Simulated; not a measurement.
# C₂H₄BrFSi with the probe Na+: a probe moved round a molecule

How does the energy of C₂H₄BrFSi (SMILES FC1C[SiH]1Br) with the probe Na+ change over two coordinates at once? A grid of runs gives the map.

Program: an electronic-structure code. Level of theory: RHF/def2-SVP. These are calculated values, not measurements.

### Step 1. Where the work starts

SMILES `FC1C[SiH]1Br`, 9 atoms, charge 0, spin multiplicity 1.

Atoms are counted from 1 here; the program's logs count them from 0.

Bond lengths: F1–C2 1.375 Å, C2–C3 1.541 Å, C2–Si4 1.884 Å, C2–H6 1.108 Å, C3–Si4 1.873 Å, C3–H7 1.106 Å, C3–H8 1.104 Å, Si4–Br5 2.229 Å, Si4–H9 1.491 Å. Angles: F1–C2–C3 116.8°, F1–C2–Si4 123.1°, F1–C2–H6 111.6°, C3–C2–Si4 65.4°, C3–C2–H6 114.9°, Si4–C2–H6 117.4°, C2–C3–Si4 66.1°, C2–C3–H7 113.5°, C2–C3–H8 118.3°, Si4–C3–H7 112.1°, Si4–C3–H8 126.3°, H7–C3–H8 112.6°, C2–Si4–C3 48.4°, C2–Si4–Br5 120.5°, C2–Si4–H9 121.3°, C3–Si4–Br5 121.4°, C3–Si4–H9 117.6°, Br5–Si4–H9 113.0°.

As a file:

```xyz
9
charge 0, multiplicity 1
F    -0.7560   -1.2630    1.5459
C    -0.1816   -0.1626    0.9544
C     0.8951   -0.4313   -0.1155
Si   -0.6323    0.4290   -0.7761
Br   -0.6198    2.6035   -1.2664
H     0.0882    0.6082    1.7037
H     0.9470   -1.4902   -0.4321
H     1.8928    0.0208    0.0204
H    -1.5447   -0.3606   -1.6514
```

This geometry comes from a loose relaxation at PBE in a small basis, which is not shown.

### Step 2. Geometry optimisation

input.yaml

```yaml
crystal:
  periodic: [false, false, false]
  atoms:
    - { symbol: F, position_ang: [-0.756045, -1.263028, 1.545861] }
    - { symbol: C, position_ang: [-0.181551, -0.162645, 0.954416] }
    - { symbol: C, position_ang: [0.895069, -0.431253, -0.115479] }
    - { symbol: Si, position_ang: [-0.632326, 0.42897, -0.776053] }
    - { symbol: Br, position_ang: [-0.619772, 2.603519, -1.26639] }
    - { symbol: H, position_ang: [0.088169, 0.608177, 1.703737] }
    - { symbol: H, position_ang: [0.947005, -1.49019, -0.432075] }
    - { symbol: H, position_ang: [1.892771, 0.020813, 0.020408] }
    - { symbol: H, position_ang: [-1.54472, -0.360563, -1.651426] }
basis:
  gaussian: { orbitals: def2-SVP }
hamiltonian:
  xc: hf
output:
  forces: true
relax:
  f_tol: 0.003
  max_steps: 120
```

Run with:

```bash
dft run input.yaml --threads 1 --pin off --max-ram 2560MiB --backend cpu --events-out ev --progress --plain --runs-dir out
```

The log of the run, cut to the lines that bear on the results:

```text
Warning: RAYON_NUM_THREADS=1 ignored (pool sized by the plan → 1); use --threads N
[...]
Functional definition: HF
[...]
1186 factors; integrals over basis functions are off by at most 3.2e-4 eV
[...]
mean field -82676.03587455 eV, -3038.2882785599 hartree, gradient 5.3e-5 eV, S^2 0.000000; 0 other end points of the search recorded, 0 dependent functions left out
[...]
reference -82676.03587455 eV, -3038.2882785599 hartree; 37, 37 occupied and 75, 75 virtual orbitals, 1186 factors
relax step   1: F+E_penalty+E_count = -82676.03587455 eV  Δ(F+E_penalty+E_count) = +0.000e0 eV  max|allowed force component| = 8.099e-1 eV/Å  Δτ_max = 0.0000 Å  (36 SCF iters, accepted)
[...]
relax step   3: F+E_penalty+E_count = -82676.10534615 eV  Δ(F+E_penalty+E_count) = -7.456e-3 eV  max|allowed force component| = 8.008e-2 eV/Å  Δτ_max = 0.0221 Å  (35 SCF iters, accepted)
[...]
relax step   5: F+E_penalty+E_count = -82676.10672499 eV  Δ(F+E_penalty+E_count) = -5.376e-4 eV  max|allowed force component| = 6.688e-2 eV/Å  Δτ_max = 0.0248 Å  (34 SCF iters, accepted)
[...]
relax step   7: F+E_penalty+E_count = -82676.10749056 eV  Δ(F+E_penalty+E_count) = -4.767e-5 eV  max|allowed force component| = 1.079e-2 eV/Å  Δτ_max = 0.0027 Å  (27 SCF iters, accepted)
[...]
relax step   8: F+E_penalty+E_count = -82676.10749548 eV  Δ(F+E_penalty+E_count) = -4.924e-6 eV  max|allowed force component| = 6.776e-3 eV/Å  Δτ_max = 0.0021 Å  (27 SCF iters, accepted)
[...]
relax step   9: F+E_penalty+E_count = -82676.10750125 eV  Δ(F+E_penalty+E_count) = -5.768e-6 eV  max|allowed force component| = 1.259e-3 eV/Å  Δτ_max = 0.0012 Å  (25 SCF iters, accepted)
1186 factors; integrals over basis functions are off by at most 2.9e-4 eV
[...]
mean field -82676.10750125 eV, -3038.2909107926 hartree, gradient 2.4e-5 eV, S^2 0.000000; 1 other end points of the search recorded, 0 dependent functions left out
[...]
reference -82676.10750125 eV, -3038.2909107926 hartree; 37, 37 occupied and 75, 75 virtual orbitals, 1186 factors
Total energy: -82676.10750125 eV, -3038.2909107926 hartree
Atom 0 at    -0.757244    -1.246875     1.487635 Å, force     0.000061    -0.000083    -0.000624 eV/Å
Atom 1 at    -0.189492    -0.148148     0.934890 Å, force    -0.000230     0.000985     0.001259 eV/Å
Atom 2 at     0.892101    -0.433817    -0.127004 Å, force     0.000374    -0.000501    -0.000389 eV/Å
Atom 3 at    -0.620667     0.403594    -0.777605 Å, force    -0.000995     0.000458     0.000281 eV/Å
Atom 4 at    -0.591606     2.568449    -1.262247 Å, force     0.000242    -0.000859     0.000233 eV/Å
Atom 5 at     0.092622     0.569949     1.698389 Å, force     0.000260     0.000410     0.000231 eV/Å
Atom 6 at     0.991456    -1.489398    -0.371506 Å, force    -0.000099    -0.000487    -0.000721 eV/Å
Atom 7 at     1.851962     0.056057     0.006330 Å, force     0.000322     0.000356     0.000397 eV/Å
Atom 8 at    -1.580533    -0.326011    -1.605883 Å, force     0.000064    -0.000279    -0.000668 eV/Å
Dipole moment:     0.147462     0.024740    -0.175173 e Å
```

It took 23 s on 1 thread of Intel Xeon 6975P-C (Granite Rapids), shared host; peak memory 0.27 GiB.

Step by step:

| step | energy from step 1 (eV) | largest force component (eV/Å) |
| --- | --- | --- |
| 1 | 0.0000 | 0.8099 |
| 2 | -0.0620 | 0.3098 |
| 3 | -0.0695 | 0.0801 |
| 4 | -0.0703 | 0.0557 |
| 5 | -0.0709 | 0.0669 |
| 6 | -0.0716 | 0.0230 |
| 7 | -0.0716 | 0.0108 |
| 8 | -0.0716 | 0.0068 |
| 9 | -0.0716 | 0.0013 |

Distances of close pairs at the start and the end, largest changes first:

| bond | before (Å) | after (Å) | change (Å) |
| --- | --- | --- | --- |
| C2–Si4 | 1.884 | 1.850 | -0.033 |
| Si4–H9 | 1.491 | 1.463 | -0.028 |
| C3–Si4 | 1.873 | 1.847 | -0.026 |
| C2–H6 | 1.108 | 1.085 | -0.023 |
| F1–C2 | 1.375 | 1.355 | -0.020 |
| C3–H7 | 1.106 | 1.088 | -0.018 |
| C3–H8 | 1.104 | 1.086 | -0.018 |
| Si4–Br5 | 2.229 | 2.219 | -0.011 |

### Step 3. The grid

The probe is moved over the molecule's main plane (x and y are the axes of that plane, centred on the molecule).

- x of the probe's Na atom: 21 values from −6.40 to 6.40 Å
- y of the probe's Na atom: 17 values from −5.12 to 5.12 Å

Nothing else is relaxed (molecule and probe rigid). Energies count from molecule and probe far apart, each relaxed in its own basis (no counterpoise correction). Points are written as (first, second).

The probe Na+ moves over a plane: the molecule's main plane. The molecule is turned into the frame of its main axes, as the inputs below show.

Below, 2 of the grid's runs; all are launched alike.

### Step 4. Point (3.84 Å, −1.92 Å)

input.yaml

```yaml
crystal:
  periodic: [false, false, false]
  atoms:
    - { symbol: F, position_ang: [2.010849, -0.664915, -0.094511] }
    - { symbol: C, position_ang: [0.837685, -0.223216, 0.418967] }
    - { symbol: C, position_ang: [0.486028, 1.240742, 0.083957] }
    - { symbol: Si, position_ang: [-0.662121, -0.010616, -0.643272] }
    - { symbol: Br, position_ang: [-2.672442, -0.341995, 0.234859] }
    - { symbol: H, position_ang: [0.746246, -0.490878, 1.466906] }
    - { symbol: H, position_ang: [1.182051, 1.705568, -0.611308] }
    - { symbol: H, position_ang: [0.23463, 1.888211, 0.918626] }
    - { symbol: H, position_ang: [-0.640889, -0.299614, -2.077058] }
    - { symbol: Na, position_ang: [3.84, -1.92, 0.0] }
total_charge: 1
basis:
  gaussian: { orbitals: def2-SVP }
hamiltonian:
  xc: hf
output:
  forces: true
```

Run with:

```bash
dft run input.yaml --threads 1 --pin off --max-ram 2560MiB --backend cpu --events-out ev --progress --plain --runs-dir out
```

The log of the run, cut to the lines that bear on the results:

```text
Warning: RAYON_NUM_THREADS=1 ignored (pool sized by the plan → 1); use --threads N
[...]
[... 1 set-up line as earlier in the session ...]
[...]
1233 factors; integrals over basis functions are off by at most 1.4e-3 eV
[...]
mean field -87074.78711332 eV, -3199.9394050041 hartree, gradient 2.8e-5 eV, S^2 0.000000; 0 other end points of the search recorded, 0 dependent functions left out
[...]
reference -87074.78711332 eV, -3199.9394050041 hartree; 42, 42 occupied and 85, 85 virtual orbitals, 1233 factors
Total energy: -87074.78711332 eV, -3199.9394050041 hartree
Atom 0 at     2.010849    -0.664915    -0.094511 Å, force     1.958769    -0.807099    -0.478430 eV/Å
Atom 1 at     0.837685    -0.223216     0.418967 Å, force    -1.734097     0.687545     0.727103 eV/Å
Atom 2 at     0.486028     1.240742     0.083957 Å, force     0.093203    -0.202801    -0.041868 eV/Å
Atom 3 at    -0.662121    -0.010616    -0.643272 Å, force    -0.810719     0.240412    -0.034430 eV/Å
Atom 4 at    -2.672442    -0.341995     0.234859 Å, force     0.394684    -0.004073    -0.093600 eV/Å
Atom 5 at     0.746246    -0.490878     1.466906 Å, force     0.127713    -0.046292    -0.038097 eV/Å
Atom 6 at     1.182051     1.705568    -0.611308 Å, force    -0.034140     0.042487    -0.045749 eV/Å
Atom 7 at     0.234630     1.888211     0.918626 Å, force     0.039325    -0.023675     0.009855 eV/Å
Atom 8 at    -0.640889    -0.299614    -2.077058 Å, force     0.157430    -0.043962     0.038683 eV/Å
Atom 9 at     3.840000    -1.920000     0.000000 Å, force    -0.192168     0.157457    -0.043467 eV/Å
Dipole moment:     3.636253    -1.193450    -0.049504 e Å
```

Run time: 2.7 s. Hardware: 1 thread of Intel Xeon 6975P-C (Granite Rapids), shared host; peak memory 0.29 GiB.

Energy on the map's scale: −92 kJ/mol.

### Step 5. Grid point (0.64 Å, 3.20 Å)

Changes to input.yaml since step 4:

```diff
@@ -12,3 +12,3 @@
     - { symbol: H, position_ang: [-0.640889, -0.299614, -2.077058] }
-    - { symbol: Na, position_ang: [3.84, -1.92, 0.0] }
+    - { symbol: Na, position_ang: [0.64, 3.2, 0.0] }
 total_charge: 1
```

Run with:

```bash
dft run input.yaml --threads 1 --pin off --max-ram 2560MiB --backend cpu --events-out ev --progress --plain --runs-dir out
```

The log of the run, cut to the lines that bear on the results:

```text
Warning: RAYON_NUM_THREADS=1 ignored (pool sized by the plan → 1); use --threads N
[...]
[... 1 set-up line as earlier in the session ...]
[...]
1231 factors; integrals over basis functions are off by at most 1.4e-3 eV
[...]
mean field -87072.51987253 eV, -3199.8560854416 hartree, gradient 2.0e-5 eV, S^2 0.000000; 0 other end points of the search recorded, 0 dependent functions left out
[...]
reference -87072.51987253 eV, -3199.8560854416 hartree; 42, 42 occupied and 85, 85 virtual orbitals, 1231 factors
Total energy: -87072.51987253 eV, -3199.8560854416 hartree
Atom 0 at     2.010849    -0.664915    -0.094511 Å, force    -0.453144     0.460304     0.125093 eV/Å
Atom 1 at     0.837685    -0.223216     0.418967 Å, force     0.086992    -0.522497    -0.343799 eV/Å
Atom 2 at     0.486028     1.240742     0.083957 Å, force     0.427048    -1.610916     0.407685 eV/Å
Atom 3 at    -0.662121    -0.010616    -0.643272 Å, force    -0.966926    -1.438709    -0.010403 eV/Å
Atom 4 at    -2.672442    -0.341995     0.234859 Å, force     0.508105     0.262287    -0.127810 eV/Å
Atom 5 at     0.746246    -0.490878     1.466906 Å, force    -0.059487     0.121405    -0.012099 eV/Å
Atom 6 at     1.182051     1.705568    -0.611308 Å, force     0.413882    -1.721097    -0.216469 eV/Å
Atom 7 at     0.234630     1.888211     0.918626 Å, force    -0.262911    -1.972436     0.851811 eV/Å
Atom 8 at    -0.640889    -0.299614    -2.077058 Å, force     0.151718     0.252400     0.042310 eV/Å
Atom 9 at     0.640000     3.200000     0.000000 Å, force     0.154723     6.169260    -0.716320 eV/Å
Dipole moment:     1.019246     2.503185    -0.086772 e Å
```

Wall time 2.8 s (1 thread of Intel Xeon 6975P-C (Granite Rapids), shared host); peak memory 0.3 GiB.

Energy on the map's scale: 127 kJ/mol.

### Step 6. The map

268 points were computed, and 89 have no value (skipped by design, atoms too close, or no result). Energies in kJ/mol, from molecule and probe far apart, each relaxed in its own basis (no counterpoise correction); the table lists every other line.

| y of the probe's Na atom (Å) ↓, x of the probe's Na atom (Å) → | −6.40 | −5.12 | −3.84 | −2.56 | −1.28 | 0.00 | 1.28 | 2.56 | 3.84 | 5.12 | 6.40 |
| --- | --- | --- | --- | --- | --- | --- | --- | --- | --- | --- | --- |
| 5.12 | −1 | −1 | −1 | 0 | 0 | −1 | −1 | 0 | 0 | −1 | −1 |
| 3.84 | −4 | −8 | −12 | −12 | −14 | −11 | −10 | −11 | −7 | −5 | −4 |
| 2.56 | −10 | −24 | −37 | −31 | 32 | – | – | 7 | −24 | −14 | −8 |
| 1.28 | −18 | −40 | – | – | – | – | – | – | −60 | −30 | −14 |
| 0.00 | −22 | −15 | – | – | – | – | – | – | −75 | −48 | −20 |
| −1.28 | −20 | −29 | – | – | – | – | – | – | −83 | −51 | −22 |
| −2.56 | −15 | −35 | −24 | – | 6 | −13 | −50 | −74 | −73 | −37 | −19 |
| −3.84 | −9 | −18 | −29 | −31 | −23 | −23 | −36 | −43 | −34 | −22 | −14 |
| −5.12 | −5 | −8 | −11 | −11 | −10 | −10 | −14 | −17 | −16 | −13 | −10 |

On the same grid, largest force on an atom (eV/Å):

```csv
"y of the probe's Na atom (Å) ↓, x of the probe's Na atom (Å) →",−6.40,−5.12,−3.84,−2.56,−1.28,0.00,1.28,2.56,3.84,5.12,6.40
5.12,0.33,0.38,0.43,0.50,0.62,0.70,0.69,0.59,0.47,0.37,0.29
3.84,0.47,0.60,0.71,0.82,1.08,1.27,1.17,0.91,0.64,0.46,0.34
2.56,0.69,1.00,1.28,1.58,2.68,–,–,1.75,0.81,0.54,0.38
1.28,0.96,1.54,–,–,–,–,–,–,1.37,0.91,0.54
0.00,1.13,1.91,–,–,–,–,–,–,2.25,1.40,0.72
−1.28,1.09,1.83,–,–,–,–,–,–,2.33,1.52,0.76
−2.56,0.88,1.36,1.80,–,2.44,2.58,1.77,2.02,2.00,1.17,0.66
−3.84,0.63,0.86,1.05,1.05,0.93,0.98,0.94,1.19,1.07,0.75,0.51
−5.12,0.45,0.53,0.59,0.58,0.54,0.55,0.54,0.56,0.56,0.47,0.37
```

### Step 7. Summary of results

| quantity | value |
| --- | --- |
| lowest point | (3.84 Å, −1.92 Å) [nearest 1 F at 2.22 Å], −92 kJ/mol |
| highest computed point (blank points may lie higher) | (0.64 Å, 3.20 Å), 219 kJ/mol above the lowest |
| largest force on an atom (eV/Å) | 0.29 at (6.40 Å, 5.12 Å) to 6.21 at (0.64 Å, 3.20 Å); 2.17 at the lowest point |
| time for the whole task | 14 min on 1 thread, shared host |

In words: The lowest computed point is at (3.84 Å, −1.92 Å) [nearest 1 F at 2.22 Å], −92 kJ/mol from molecule and probe far apart, each relaxed in its own basis (no counterpoise correction). The grid is coarse, so the lowest point of the scanned range may lie between grid points; coordinates that were held can hide deeper minima. The highest computed point, (0.64 Å, 3.20 Å) [nearest 2 H at 1.68 Å], lies 219 kJ/mol above the lowest. Between some neighbouring points the energy changes steeply, from close contacts of the rigid frames or a change of state; the map doesn't tell which. No counterpoise correction was made, so wells between separate parts tend to come out somewhat too deep.
